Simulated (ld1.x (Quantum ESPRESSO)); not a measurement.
# A TM potential for samarium, from input to tests, part 2 of 2

Aim: build the potential from the settings below, then test how well it stands in for the atom: other configurations, scattering, ghost states and the plane-wave cutoff that it needs.

ld1.x (Quantum ESPRESSO) 7.5; PBEsol, scalar-relativistic. Earlier steps stand in the parts before.

### 3 Testing the new file in other configurations

Sm.test.in reads:

```
 &input
   title='Sm', zed=62., rel=1, dft='PBESOL', iswitch=2,
   config='[Xe] 4f6 5d0 6s2 6p0'
 /
 &test
   file_pseudo='Sm.UPF', nconf=8,
   configts(1)='4f6 5d0 6s2 6p0',
   configts(2)='4f6 5d0 6s1 6p0',
   configts(3)='4f6 5d0 6s0 6p0',
   configts(4)='4f5 5d0 6s0 6p0',
   configts(5)='4f6 5d0 6s1 6p1',
   configts(6)='4f6 5d0 6s1.5 6p0',
   configts(7)='4f6 5d1 6s0 6p0',
   configts(8)='4f5 5d1 6s2 6p0'
 /
```

Run with:

```
ld1.x < Sm.test.in > Sm.test.out
```

Sm.test.out, the pseudopotential blocks, each with the warnings that came before it:

```text
     ---------------------- Testing the pseudopotential ----------------------

     Sm
     scalar relativistic calculation

     atomic number is 62.00   valence charge is  8.00
     dft =PBESOL   lsd =0 sic =0 latt =0  beta=0.20 tr2=1.0E-14
     mesh =1259 r(mesh) =  99.27220 xmin = -7.00 dx = 0.01250

     n l     nl             e AE (Ry)        e PS (Ry)    De AE-PS (Ry)
     4 3     4F   1( 6.00)       -0.18435       -0.18434       -0.00001
     3 2     5D   1( 0.00)       -0.12488       -0.12488       -0.00000
     1 0     6S   1( 2.00)       -0.26463       -0.26463       -0.00000
     2 1     6P   1( 0.00)       -0.08758       -0.08758       -0.00000

     eps = 3.9E-15  iter =  7

     Etot =  -20847.073605 Ry,  -10423.536802 Ha, -283638.885978 eV
     Etotps =  -108.244690 Ry,     -54.122345 Ha,   -1472.744039 eV

     Ekin =     147.761453 Ry,      73.880726 Ha,    2010.396984 eV
     Encl =     -94.963187 Ry,     -47.481594 Ha,   -1292.039986 eV
     Ehrt =      39.758164 Ry,      19.879082 Ha,     540.937380 eV
     Ecxc =     -84.604910 Ry,     -42.302455 Ha,   -1151.108441 eV
     (Ecc =     -67.574803 Ry,     -33.787401 Ha,    -919.402027 eV)
     Epseu=    -116.196210 Ry,     -58.098105 Ha,   -1580.929976 eV

     ---------------------- End of pseudopotential test ----------------------

     Warning: n=2, l=1 expected 0 nodes, found 1
     ---------------------- Testing the pseudopotential ----------------------

     Sm
     scalar relativistic calculation

     atomic number is 62.00   valence charge is  8.00
     dft =PBESOL   lsd =0 sic =0 latt =0  beta=0.20 tr2=1.0E-14
     mesh =1259 r(mesh) =  99.27220 xmin = -7.00 dx = 0.01250

     n l     nl             e AE (Ry)        e PS (Ry)    De AE-PS (Ry)
     4 3     4F   1( 6.00)       -0.63325       -0.63624        0.00299
     3 2     5D   1( 0.00)       -0.53032       -0.53320        0.00288
     1 0     6S   1( 1.00)       -0.61850       -0.62019        0.00169
     2 1     6P   1( 0.00)       -0.38770       -0.38770        0.00000

     eps = 8.4E-15  iter = 10

     Etot =  -20846.635297 Ry,  -10423.317649 Ha, -283632.922500 eV
     Etotps =  -107.805600 Ry,     -53.902800 Ha,   -1466.769910 eV
     dEtot_ae =       0.438308 Ry
     dEtot_ps =       0.439090 Ry,   Delta E=      -0.000783 Ry

     Ekin =     148.245645 Ry,      74.122822 Ha,    2016.984749 eV
     Encl =     -91.314898 Ry,     -45.657449 Ha,   -1242.402479 eV
     Ehrt =      36.438578 Ry,      18.219289 Ha,     495.772113 eV
     Ecxc =     -84.334750 Ry,     -42.167375 Ha,   -1147.432730 eV
     (Ecc =     -67.574803 Ry,     -33.787401 Ha,    -919.402027 eV)
     Epseu=    -116.840175 Ry,     -58.420087 Ha,   -1589.691562 eV

     ---------------------- End of pseudopotential test ----------------------

     ---------------------- Testing the pseudopotential ----------------------

     Sm
     scalar relativistic calculation

     atomic number is 62.00   valence charge is  8.00
     dft =PBESOL   lsd =0 sic =0 latt =0  beta=0.20 tr2=1.0E-14
     mesh =1259 r(mesh) =  99.27220 xmin = -7.00 dx = 0.01250

     n l     nl             e AE (Ry)        e PS (Ry)    De AE-PS (Ry)
     4 3     4F   1( 6.00)       -1.15663       -1.16844        0.01181  !
     3 2     5D   1( 0.00)       -0.99661       -1.00860        0.01199  !
     1 0     6S   1( 0.00)       -1.00026       -1.00870        0.00843  !
     2 1     6P   1( 0.00)       -0.70976       -0.70976        0.00000

     eps = 2.3E-15  iter =  9

     Etot =  -20845.827766 Ry,  -10422.913883 Ha, -283621.935472 eV
     Etotps =  -106.993533 Ry,     -53.496767 Ha,   -1455.721177 eV
     dEtot_ae =       1.245839 Ry
     dEtot_ps =       1.251157 Ry,   Delta E=      -0.005318 Ry

     Ekin =     148.863942 Ry,      74.431971 Ha,    2025.397111 eV
     Encl =     -86.985487 Ry,     -43.492744 Ha,   -1183.497844 eV
     Ehrt =      33.004715 Ry,      16.502357 Ha,     449.052017 eV
     Ecxc =     -84.056893 Ry,     -42.028446 Ha,   -1143.652287 eV
     (Ecc =     -67.574803 Ry,     -33.787401 Ha,    -919.402027 eV)
     Epseu=    -117.819810 Ry,     -58.909905 Ha,   -1603.020175 eV

     ---------------------- End of pseudopotential test ----------------------

     Warning: n=1, l=0 expected 0 nodes, found 1
     Warning: n=4, l=3 expected 0 nodes, found 1
     ---------------------- Testing the pseudopotential ----------------------

     Sm
     scalar relativistic calculation

     atomic number is 62.00   valence charge is  8.00
     dft =PBESOL   lsd =0 sic =0 latt =0  beta=0.20 tr2=1.0E-14
     mesh =1259 r(mesh) =  99.27220 xmin = -7.00 dx = 0.01250

     n l     nl             e AE (Ry)        e PS (Ry)    De AE-PS (Ry)
     4 3     4F   1( 5.00)       -2.38652       -2.64877        0.26226  !
     3 2     5D   1( 0.00)       -1.79381       -1.88669        0.09288  !
     1 0     6S   1( 0.00)       -1.59950       -1.59950        0.00000
     2 1     6P   1( 0.00)       -1.22444       -1.22444        0.00000

     eps = 2.3E-17  iter =  7

     Etot =  -20844.072443 Ry,  -10422.036221 Ha, -283598.053092 eV
     Etotps =  -105.115166 Ry,     -52.557583 Ha,   -1430.164696 eV
     dEtot_ae =       3.001162 Ry
     dEtot_ps =       3.129524 Ry,   Delta E=      -0.128362 Ry

     Ekin =     134.648498 Ry,      67.324249 Ha,    1831.986139 eV
     Encl =     -74.962884 Ry,     -37.481442 Ha,   -1019.922002 eV
     Ehrt =      24.769246 Ry,      12.384623 Ha,     337.002761 eV
     Ecxc =     -82.058079 Ry,     -41.029039 Ha,   -1116.457041 eV
     (Ecc =     -67.574803 Ry,     -33.787401 Ha,    -919.402027 eV)
     Epseu=    -107.511947 Ry,     -53.755973 Ha,   -1462.774554 eV

     ---------------------- End of pseudopotential test ----------------------

     ---------------------- Testing the pseudopotential ----------------------

     Sm
     scalar relativistic calculation

     atomic number is 62.00   valence charge is  8.00
     dft =PBESOL   lsd =0 sic =0 latt =0  beta=0.20 tr2=1.0E-14
     mesh =1259 r(mesh) =  99.27220 xmin = -7.00 dx = 0.01250

     n l     nl             e AE (Ry)        e PS (Ry)    De AE-PS (Ry)
     4 3     4F   1( 6.00)       -0.27827       -0.29105        0.01278  !
     3 2     5D   1( 0.00)       -0.19537       -0.20192        0.00654  !
     1 0     6S   1( 1.00)       -0.31609       -0.31931        0.00322
     2 1     6P   1( 1.00)       -0.13109       -0.13174        0.00065

     eps = 8.8E-15  iter = 12

     Etot =  -20846.892652 Ry,  -10423.446326 Ha, -283636.423994 eV
     Etotps =  -108.062616 Ry,     -54.031308 Ha,   -1470.266785 eV
     dEtot_ae =       0.180952 Ry
     dEtot_ps =       0.182075 Ry,   Delta E=      -0.001122 Ry

     Ekin =     148.309294 Ry,      74.154647 Ha,    2017.850735 eV
     Encl =     -94.071683 Ry,     -47.035842 Ha,   -1279.910454 eV
     Ehrt =      38.999884 Ry,      19.499942 Ha,     530.620451 eV
     Ecxc =     -84.518762 Ry,     -42.259381 Ha,   -1149.936338 eV
     (Ecc =     -67.574803 Ry,     -33.787401 Ha,    -919.402027 eV)
     Epseu=    -116.781348 Ry,     -58.390674 Ha,   -1588.891179 eV

     ---------------------- End of pseudopotential test ----------------------

     ---------------------- Testing the pseudopotential ----------------------

     Sm
     scalar relativistic calculation

     atomic number is 62.00   valence charge is  8.00
     dft =PBESOL   lsd =0 sic =0 latt =0  beta=0.20 tr2=1.0E-14
     mesh =1259 r(mesh) =  99.27220 xmin = -7.00 dx = 0.01250

     n l     nl             e AE (Ry)        e PS (Ry)    De AE-PS (Ry)
     4 3     4F   1( 6.00)       -0.39836       -0.39930        0.00094
     3 2     5D   1( 0.00)       -0.31873       -0.31963        0.00089
     1 0     6S   1( 1.50)       -0.43695       -0.43744        0.00049
     2 1     6P   1( 0.00)       -0.23249       -0.23159       -0.00089

     eps = 5.8E-15  iter = 14

     Etot =  -20846.898767 Ry,  -10423.449384 Ha, -283636.507194 eV
     Etotps =  -108.069681 Ry,     -54.034841 Ha,   -1470.362916 eV
     dEtot_ae =       0.174837 Ry
     dEtot_ps =       0.175009 Ry,   Delta E=      -0.000172 Ry

     Ekin =     147.984925 Ry,      73.992463 Ha,    2013.437479 eV
     Encl =     -93.230797 Ry,     -46.615399 Ha,   -1268.469617 eV
     Ehrt =      38.126934 Ry,      19.063467 Ha,     518.743359 eV
     Ecxc =     -84.473170 Ry,     -42.236585 Ha,   -1149.316025 eV
     (Ecc =     -67.574803 Ry,     -33.787401 Ha,    -919.402027 eV)
     Epseu=    -116.477573 Ry,     -58.238786 Ha,   -1584.758112 eV

     ---------------------- End of pseudopotential test ----------------------

     ---------------------- Testing the pseudopotential ----------------------

     Sm
     scalar relativistic calculation

     atomic number is 62.00   valence charge is  8.00
     dft =PBESOL   lsd =0 sic =0 latt =0  beta=0.20 tr2=1.0E-14
     mesh =1259 r(mesh) =  99.27220 xmin = -7.00 dx = 0.01250

     n l     nl             e AE (Ry)        e PS (Ry)    De AE-PS (Ry)
     4 3     4F   1( 6.00)       -0.50220       -0.48458       -0.01762  !
     3 2     5D   1( 1.00)       -0.43978       -0.43700       -0.00278
     1 0     6S   1( 0.00)       -0.55188       -0.55330        0.00142
     2 1     6P   1( 0.00)       -0.33736       -0.33863        0.00126

     eps = 8.1E-15  iter =  8

     Etot =  -20846.534809 Ry,  -10423.267404 Ha, -283631.555288 eV
     Etotps =  -107.703091 Ry,     -53.851545 Ha,   -1465.375204 eV
     dEtot_ae =       0.538796 Ry
     dEtot_ps =       0.541599 Ry,   Delta E=      -0.002804 Ry

     Ekin =     148.278685 Ry,      74.139342 Ha,    2017.434279 eV
     Encl =     -92.766360 Ry,     -46.383180 Ha,   -1262.150631 eV
     Ehrt =      37.426770 Ry,      18.713385 Ha,     509.217148 eV
     Ecxc =     -84.518424 Ry,     -42.259212 Ha,   -1149.931744 eV
     (Ecc =     -67.574803 Ry,     -33.787401 Ha,    -919.402027 eV)
     Epseu=    -116.123761 Ry,     -58.061880 Ha,   -1579.944256 eV

     ---------------------- End of pseudopotential test ----------------------

     Warning: convergence not achieved
     Warning: n=3, l=2 expected 0 nodes, found 1
     ---------------------- Testing the pseudopotential ----------------------

     Sm
     scalar relativistic calculation

     atomic number is 62.00   valence charge is  8.00
     dft =PBESOL   lsd =0 sic =0 latt =0  beta=0.20 tr2=1.0E-14
     mesh =1259 r(mesh) =  99.27220 xmin = -7.00 dx = 0.01250

     n l     nl             e AE (Ry)        e PS (Ry)    De AE-PS (Ry)
     4 3     4F   1( 5.00)       -0.58784       -0.58784        0.00000
     3 2     5D   1( 1.00)       -0.20293       -0.13059       -0.07234  !
     1 0     6S   1( 2.00)       -0.29536       -0.29828        0.00292
     2 1     6P   1( 0.00)       -0.09698       -0.09698        0.00000

     eps = 3.9E-01  iter =201

     Etot =  -20846.855381 Ry,  -10423.427690 Ha, -283635.916892 eV
     Etotps =   -71.241124 Ry,     -35.620562 Ha,    -969.284877 eV
     dEtot_ae =       0.218224 Ry
     dEtot_ps =      37.003566 Ry,   Delta E=     -36.785342 Ry

     Ekin =      -3.666322 Ry,      -1.833161 Ha,     -49.882850 eV
     Encl =       0.000000 Ry,       0.000000 Ha,       0.000000 eV
     Ehrt =       0.000000 Ry,       0.000000 Ha,       0.000000 eV
     Ecxc =     -67.574803 Ry,     -33.787401 Ha,    -919.402027 eV
     (Ecc =     -67.574803 Ry,     -33.787401 Ha,    -919.402027 eV)

     ---------------------- End of pseudopotential test ----------------------
```

1 test gave no usable energy difference (4f5 5d1 6s2 6p0).

The tests as a table, with energies relative to 4f6 5d0 6s2 6p0. A star marks tests that logged a warning.

```csv
valence configuration,charge,ΔE all-electron (eV),error AE − PS (meV)
4f6 5d0 6s1 6p0 *,+1,5.963,-11
4f6 5d0 6s0 6p0,+2,16.951,-72
4f5 5d0 6s0 6p0 *,+3,40.833,-1746
4f6 5d0 6s1 6p1,0,2.462,-15
4f6 5d0 6s1.5 6p0,+0.5,2.379,-2.3
4f6 5d1 6s0 6p0,+1,7.331,-38
```

### 4 Does it scatter like the atom?

Taken from the files of the generation run. The phase is arctan(r·u′/u) with u = r·R, unwrapped, with energies in Ry. A pole is an energy at which the radial function vanishes at the test radius. The pseudo phase is shifted by a multiple of π to meet the all-electron one at the reference energy. Levels narrower than the energy grid can be missing from the poles. The last column is the largest difference on the grid between −1 and +1 Ry.

| channel | radius (bohr) | reference (Ry) | poles AE | poles PS | window around the reference with phases within 0.05 rad (Ry) | largest difference near zero (rad) |
| --- | --- | --- | --- | --- | --- | --- |
| s | 3.59 | -0.26 | 1.11 | -1.42, 1.08, 4.05 | -1.3 to 1.9 | 0.006 |
| p | 3.59 | -0.09 | -1.66, 2.02 | -0.15, 2.36 | -0.1 to 0.1 | 3.111 |
| d | 3.59 | -0.12 | 0.28, 3.71 | 0.28, 3.63 | below 1.6 | 0.002 |
| f | 3.59 | -0.18 | -0.17, 2.34 | -0.17, 2.49 | below 0.8 | 0.058 |

Phases (rad) along the scan:

```
E (Ry)    p AE    p PS    d AE    d PS
 -2.00   1.297   1.358   1.367   1.367
 -1.52  -1.724   1.324   1.333   1.333
 -1.04  -1.829   1.270   1.269   1.269
 -0.56  -1.936   1.171   1.083   1.082
 -0.08  -2.204  -2.204  -0.939  -0.939
  0.40  -3.404  -3.131  -1.635  -1.636
  0.88  -4.370  -4.220  -1.823  -1.825
  1.36  -4.591  -4.515  -2.164  -2.177
  1.84  -4.687  -4.634  -3.684  -3.738
  2.32  -4.751  -4.707  -4.417  -4.431
  2.80  -4.809  -4.770  -4.587  -4.595
  3.28  -4.885  -4.853  -4.665  -4.673
  3.76  -5.032  -5.068  -4.718  -4.726
  4.24  -5.634  -6.942  -4.763  -4.773
  4.72  -7.272  -7.646  -4.812  -4.830
```

### 5 Cutoff and ghost test in a Bessel basis

A separate test, outside the generator: the pseudo-atom's Hamiltonian at the reference potential is diagonalised in spherical Bessel functions j_l(qr) that vanish at 20 bohr, with q² up to the cutoff.

All-electron valence levels (Ry): 6s -0.2646, 6p -0.0876, 4f -0.1844, 5d -0.1249. The lowest levels of each channel (Ry) by cutoff; the last column sums, over occupied levels, occupation times the distance from the level at 400 Ry. A positive value at high cutoff is not a bound level.

```
cutoff (Ry)     s #1     s #2     p #1     p #2     f #1     d #1  Σ f·Δε (mRy)
          8  -1.3144  -0.2624  -0.0881   0.0482   0.0932  -0.0996        1669.7
         18  -1.4357  -0.2643  -0.1524  -0.0874   0.0932  -0.1248        1665.7
         35  -1.4364  -0.2646  -0.1536  -0.0875   0.0932  -0.1249        1665.3
         55  -1.4366  -0.2646  -0.1538  -0.0875   0.0932  -0.1249        1665.2
         90  -1.4366  -0.2646  -0.1538  -0.0875   0.0932  -0.1249        1665.0
        140  -1.4366  -0.2646  -0.1538  -0.0875  -0.0574  -0.1249         761.8
        230  -1.4366  -0.2646  -0.1538  -0.0875  -0.1840  -0.1249           2.2
        400  -1.4366  -0.2646  -0.1538  -0.0875  -0.1843  -0.1249           0.0
```

The sum stays within 10 mRy from 230 Ry and within 1 mRy only somewhere over 300 Ry. The sum leaves out empty levels, which can need more. Ghost test: ghost states, bound below the all-electron valence or empty levels of the same l: s at -19.5 eV, p at -2.09 eV.

### 6 Summary of results

The summary covers parts 1 to 2.

| quantity | value |
| --- | --- |
| cutoffs for 10 and 1 mRy, occupied levels | 230 Ry and over 300 Ry |
| bound ghosts | s at -19.55 eV, p at -2.09 eV |
| largest test error (AE − PS) | -1746 meV, for 4f5 5d0 6s0 6p0 (one of 3 tests with a warning) (1 test unsolved) |
| largest phase difference near zero energy, channels read | 3.111 rad |

It has a bound ghost (s, p), a state that the atom doesn't have, and that rules the file out. By total energies transferability is poor: the largest error is 1746 meV on 40.8 eV, for 4f5 5d0 6s0 6p0. Of the tests 1 gave no usable energy difference, which is a warning in itself. It counts as very hard, with 230 Ry needed at the looser tolerance. The tighter tolerance needs over 300 Ry, and converged work needs a cutoff nearer that. The slowest occupied level is 4f: taken alone it needs 230 Ry to come within 1 mRy, against 12 Ry for 6s. Of the channels read, p scatters worst near zero energy, by up to 3.11 rad. A step near π is an extra or missing state, not a misfit of shape. The pseudo curves have poles with no partner nearby in the atom's: s at -1.42 Ry, p at -0.15 Ry.

The calculation behind this took 3.5 s (wall time) on one thread of Arm Neoverse V1. The machine was shared, so the time is rough.
